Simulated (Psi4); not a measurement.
# BCl3 (boron trichloride): CAM-B3LYP/cc-pCVTZ (density fitting, sweep point 4)

Aim: the vertical singlet–triplet gap of BCl3 (boron trichloride) at CAM-B3LYP/cc-pCVTZ (density fitting, sweep point 4), from 2 runs. The job is set up through a Python script.

The calculation is run with Psi4 1.11.

### Step 1. The molecule

The species is BCl3 (4 atoms), meant as a singlet with charge 0. As SMILES, `ClB(Cl)Cl`. Geometry: relaxed at GFN2-xTB.

Bond lengths: B1–Cl2 1.722 Å, B1–Cl3 1.723 Å, B1–Cl4 1.724 Å. Angles: Cl2–B1–Cl3 120.0°, Cl2–B1–Cl4 120.0°, Cl3–B1–Cl4 120.0°.

### Step 2. The energy at CAM-B3LYP/cc-pCVTZ (density fitting, sweep point 4)

calc.py reads:

```python
import psi4

psi4.set_memory(1600000000)
psi4.set_num_threads(1)
psi4.core.set_output_file('psi4.out', False)

molecule = psi4.geometry("""
0 1
B      0.000530     0.000400     0.004030
Cl     1.722160    -0.027500     0.011870
Cl    -0.837250     1.505610    -0.018540
Cl    -0.885440    -1.478510     0.002640
symmetry c1
""")

psi4.set_options({
    'puream': True,
    'scf_type': 'df',
    'dft_radial_points': 99,
    'dft_spherical_points': 590,
})

e = psi4.energy('cam-b3lyp/cc-pCVTZ', molecule=molecule)
print('E =', round(e, 9))
```

The run is started by

```bash
$ python calc.py
```

psi4.out:

```text
[...]
  Running in c1 symmetry.
[...]
  Nuclear repulsion =  232.068676989029029
[...]
  Multiplicity = 1
[...]
  Nalpha       = 28
  Nbeta        = 28
[...]
    Number of basis functions: 220
[...]
   @DF-RKS iter   1: -1405.63165484755245   -1.89955e-02   2.23708e-03 ADIIS/DIIS
[...]
   @DF-RKS iter   7: -1405.67680090919316   -8.20917e-08   1.45821e-07 DIIS
[...]
    Orbital Energies [Eh]
    ---------------------
    Doubly Occupied:
       1A   -101.611574     2A   -101.611456     3A   -101.611303
       4A     -9.552165     5A     -9.552028     6A     -9.551852
       7A     -7.311801     8A     -7.311668     9A     -7.311498
      10A     -7.307545    11A     -7.307408    12A     -7.307230
      13A     -7.305675    14A     -7.305541    15A     -7.305367
      16A     -6.968872    17A     -0.985871    18A     -0.932048
      19A     -0.931737    20A     -0.603900    21A     -0.529468
      22A     -0.529354    23A     -0.485190    24A     -0.418932
      25A     -0.418909    26A     -0.412093    27A     -0.411905
      28A     -0.383154
[...]
  @DF-RKS Final Energy: -1405.67680090919316
   => Energetics <=
    Nuclear Repulsion Energy =            232.0686769890290293
    One-Electron Energy =               -2401.9212319116295475
    Two-Electron Energy =                 832.1400208282462927
    DFT Exchange-Correlation Energy =     -67.9642668148390072
    Empirical Dispersion Energy =           0.0000000000000000
    VV10 Nonlocal Energy =                  0.0000000000000000
    Total Energy =                      -1405.6768009091933891
[...]
 Multipole Moments:
 ------------------------------------------------------------------------------------
     Multipole            Electronic (a.u.)      Nuclear  (a.u.)        Total (a.u.)
 ------------------------------------------------------------------------------------
 L = 1.  Multiply by 2.5417464519 to convert [e a0] to [Debye]
 Dipole X            :          0.0037434           -0.0004256            0.0033178
 Dipole Y            :          0.0025220           -0.0003212            0.0022008
 Dipole Z            :          0.0057141           -0.0032361            0.0024780
 Magnitude           :                                                    0.0046896
[...]
```

On the terminal:

```text
E = -1405.676800909
```

It took 14 s on 1 thread of AMD EPYC 9R45 (Zen 5), shared host; peak memory 1.2 GiB.

### Step 3. The triplet

bcl3.py reads:

```python
import psi4

psi4.set_memory(1600000000)
psi4.set_num_threads(1)
psi4.set_output_file('bcl3.out', False)

geom = psi4.geometry("""
0 3
B      0.000530     0.000400     0.004030
Cl     1.722160    -0.027500     0.011870
Cl    -0.837250     1.505610    -0.018540
Cl    -0.885440    -1.478510     0.002640
symmetry c1
""")

psi4.set_options(dict(reference='uks', puream=True, scf_type='df', dft_radial_points=99, dft_spherical_points=590, maxiter=150))

result = psi4.energy("cam-b3lyp/cc-pCVTZ")
print('E =', round(result, 9))
```

The run is started by

```bash
$ python bcl3.py
```

bcl3.out:

```text
[...]
  Running in c1 symmetry.
[...]
  Nuclear repulsion =  232.068676989029029
[...]
  Multiplicity = 3
[...]
  Nalpha       = 29
  Nbeta        = 27
[...]
    Number of basis functions: 220
[...]
   @DF-UKS iter   1: -1405.40240206779117    2.10257e-01   2.20555e-03 DIIS/ADIIS
[...]
   @DF-UKS iter   9: -1405.46339532464322   -2.81098e-08   1.40191e-07 DIIS
[...]
   @S^2 Observed:                2.010736827E+00
[...]
    Orbital Energies [Eh]
    ---------------------
    Alpha Occupied:
       1A   -101.634930     2A   -101.634791     3A   -101.634690
       4A     -9.572790     5A     -9.572673     6A     -9.572588
       7A     -7.334176     8A     -7.334037     9A     -7.333936
      10A     -7.330018    11A     -7.329905    12A     -7.329824
      13A     -7.325764    14A     -7.325653    15A     -7.325574
      16A     -6.875487    17A     -0.993676    18A     -0.946147
      19A     -0.946121    20A     -0.608897    21A     -0.532974
      22A     -0.532970    23A     -0.492939    24A     -0.443436
      25A     -0.443259    26A     -0.427571    27A     -0.427534
      28A     -0.418206    29A     -0.177236
    Alpha Virtual:
[...]
  @DF-UKS Final Energy: -1405.46339532464322
   => Energetics <=
    Nuclear Repulsion Energy =            232.0686769890290293
    One-Electron Energy =               -2401.3111883418982870
    Two-Electron Energy =                 831.7208088637737546
    DFT Exchange-Correlation Energy =     -67.9416928355477125
    Empirical Dispersion Energy =           0.0000000000000000
    VV10 Nonlocal Energy =                  0.0000000000000000
    Total Energy =                      -1405.4633953246432156
[...]
 Multipole Moments:
 ------------------------------------------------------------------------------------
     Multipole            Electronic (a.u.)      Nuclear  (a.u.)        Total (a.u.)
 ------------------------------------------------------------------------------------
 L = 1.  Multiply by 2.5417464519 to convert [e a0] to [Debye]
 Dipole X            :         -0.0004057           -0.0004256           -0.0008313
 Dipole Y            :         -0.0003337           -0.0003212           -0.0006549
 Dipole Z            :         -0.0026561           -0.0032361           -0.0058922
 Magnitude           :                                                    0.0059865
[...]
```

On the terminal:

```text
E = -1405.463395325
```

It took 24 s on 1 thread of AMD EPYC 9R45 (Zen 5), shared host; peak memory 1.2 GiB.

### Step 4. Outcome

At CAM-B3LYP/cc-pCVTZ (density fitting, sweep point 4):

| quantity | value |
| --- | --- |
| singlet: total energy | -1405.67680 Eh |
| singlet: dipole moment | 0.01 D |
| singlet: HOMO energy | -10.43 eV |
| singlet: LUMO energy | -0.44 eV |
| singlet: HOMO–LUMO gap | 9.99 eV |
| triplet: total energy | -1405.46340 Eh |
| triplet: dipole moment | 0.02 D |
| triplet: HOMO energy (highest over α and β) | -4.82 eV |
| triplet: ⟨S²⟩ | 2.011 |
| vertical energy of the triplet above the singlet | 5.807 eV |

**Reading.** At this shape the triplet lies 5.81 eV (560 kJ/mol) above the singlet.
